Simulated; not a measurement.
# BeP3Pd: a trial structure relaxed, part 2 of 2

Where does BeP3Pd go from the start given, cubic perovskite type (Pm-3m, No. 221)?

DFT PBE, scalar-relativistic, plane waves, PAW. The steps go on from the part before.

### 4 Relaxing cell and atoms

File input.yaml:

```yaml
crystal:
  lattice:
    - [4.6631397848, 0.0, 0.0]
    - [0.0, 4.6631397848, 0.0]
    - [0.0, 0.0, 4.6631397848]
  atoms:
    - { symbol: Be, position: [0.0, 0.0, 0.0] }
    - { symbol: P, position: [0.0, 0.5, 0.5] }
    - { symbol: P, position: [0.5, 0.0, 0.5] }
    - { symbol: P, position: [0.5, 0.5, 0.0] }
    - { symbol: Pd, position: [0.5, 0.5, 0.5] }
basis:
  ecutwfc: 420
kpoints:
  mp_grid: { grid: [8, 8, 8] }
hamiltonian:
  xc: pbe
scf:
  occupations: { method: gaussian, width: 0.1 }
output:
  forces: true
  stress: true
  eigenvalues: true
relax:
  adjacent_minimum: "off"
  f_tol: 0.01
  max_steps: 80
  cell: { stress_tol: 0.05 }
```

Run with:

```console
$ dft run input.yaml --threads 1 --pin off --max-ram 2560MiB --backend cpu --events-out ev --progress --plain --runs-dir out
```

The program printed, shortened:

```text
Warning: RAYON_NUM_THREADS=1 ignored (pool sized by the plan → 1); use --threads N
[...]
Pseudopotentials: kind: paw
Pseudopotential: Be, paw, valence charge 2, recommended cutoff 420 eV (normal), Be.paw
Pseudopotential: P, paw, valence charge 5, recommended cutoff 420 eV (normal), P.paw
Pseudopotential: Pd, paw, valence charge 18, recommended cutoff 420 eV (normal), Pd.paw
Functional definition: PBE
[...]
Crystal: 5 atoms, lattice volume = 101.399 Å³
Basis set: ecut = 420 eV, 1935 PW (Γ), exchange–correlation on 64×64×64 points (8 copies of the dense FFT grid, shifted against one another)
Bands: 23, of which v1, the nominal top of the filled ones, is band 18 counted from 1 (17 counted from 0)
Symmetry: 48 space group operations
Space group: Pm-3m (ITA 221), of the structure as read, at distance tolerance 4.7e-5 Å
k-points: 35 of 512
[...]
       -0.022264      -0.000000      -0.000000
       -0.000000      -0.022264       0.000000
       -0.000000       0.000000      -0.022264
  P = ⅓ Tr σ = -0.0223 GPa (-0.223 kbar)
--- Band table (eV; the first three rows and the last of 35) ---
[... band rows left out ...]
[...]
--- Relaxed structure (2 steps of the walk, 2 accepted, 1 SCFs on fresh bases) ---
  F+E_penalty+E_count = -9326.63561560 eV   max|allowed force component| = 1.686e-29 eV/Å   (the final SCF, on the basis selected at the relaxed cell)
  cell:  # Å, volume = 101.1269 Å³
    - [4.658958348603654, -6.419766481290786e-35, -1.2839532962581572e-34]
    - [-6.419766481290786e-35, 4.658958348603654, -8.024708101613482e-36]
    - [-1.2839532962581572e-34, -8.024708101613482e-36, 4.658958348603654]
  atoms:
    - { symbol: Be, position: [1.7477696448790342e-37, -9.17579063561493e-38, 2.6552654220277637e-38] }
    - { symbol: P, position: [-1.4116600977868846e-37, 0.5, 0.5] }
    - { symbol: P, position: [0.5, 4.268591248069911e-38, 0.5] }
    - { symbol: P, position: [0.5, 0.5, 1.3444381883705488e-39] }
    - { symbol: Pd, position: [0.5, 0.5, 0.5] }
```

Run time: 18 s. Hardware: 1 thread of Arm Neoverse V1, shared host; peak memory 0.38 GiB.

Relaxation path:

```csv
step,energy from step 1 (eV/cell),largest force component (eV/Å),pressure (GPa),volume (Å³)
1,0.0000,0.0000,-0.23,101.40
2,-0.0003,0.0000,-0.02,101.13
3,-0.0002,0.0000,-0.02,101.13
```

Step 1 is the start. Step 3 repeats the geometry before it on a plane-wave basis chosen anew for that cell, so its energy need not be comparable with the rows above.

|  | before | after | change |
| --- | --- | --- | --- |
| a (Å) | 4.663 | 4.659 | -0.1 % |
| b (Å) | 4.663 | 4.659 | -0.1 % |
| c (Å) | 4.663 | 4.659 | -0.1 % |
| volume (Å³/atom) | 20.28 | 20.23 | -0.3 % |
| shortest distance (Å) | 2.332 | 2.329 | -0.1 % |
| space group (0.01 Å) | Pm-3m | Pm-3m | same |

The run keeps the 48 symmetry operations of the start, so it could not have lowered the symmetry.

### 5 Results

The summary covers parts 1 to 2. Changes of volume or cell count from the first structure of part 1.

Formation energies count from the elements, computed with the same settings in runs not shown here.

```
                          quantity                                                                      value
                              cell  a = 4.659 Å, b = 4.659 Å, c = 4.659 Å, α = 90.00°, β = 90.00°, γ = 90.00°
                       space group                                                            Pm-3m (No. 221)
                            volume                                                              20.23 Å³/atom
                   gap on the mesh                                                               none (metal)
formation energy from the elements                                                             +1.203 eV/atom
```

**Reading.** The space group stayed Pm-3m, and from the first guess the volume went from 13.94 to 20.23 Å³/atom. The formation energy of +1.20 eV/atom is positive, so the elements lie lower than this structure; another structure of the compound can lie lower.
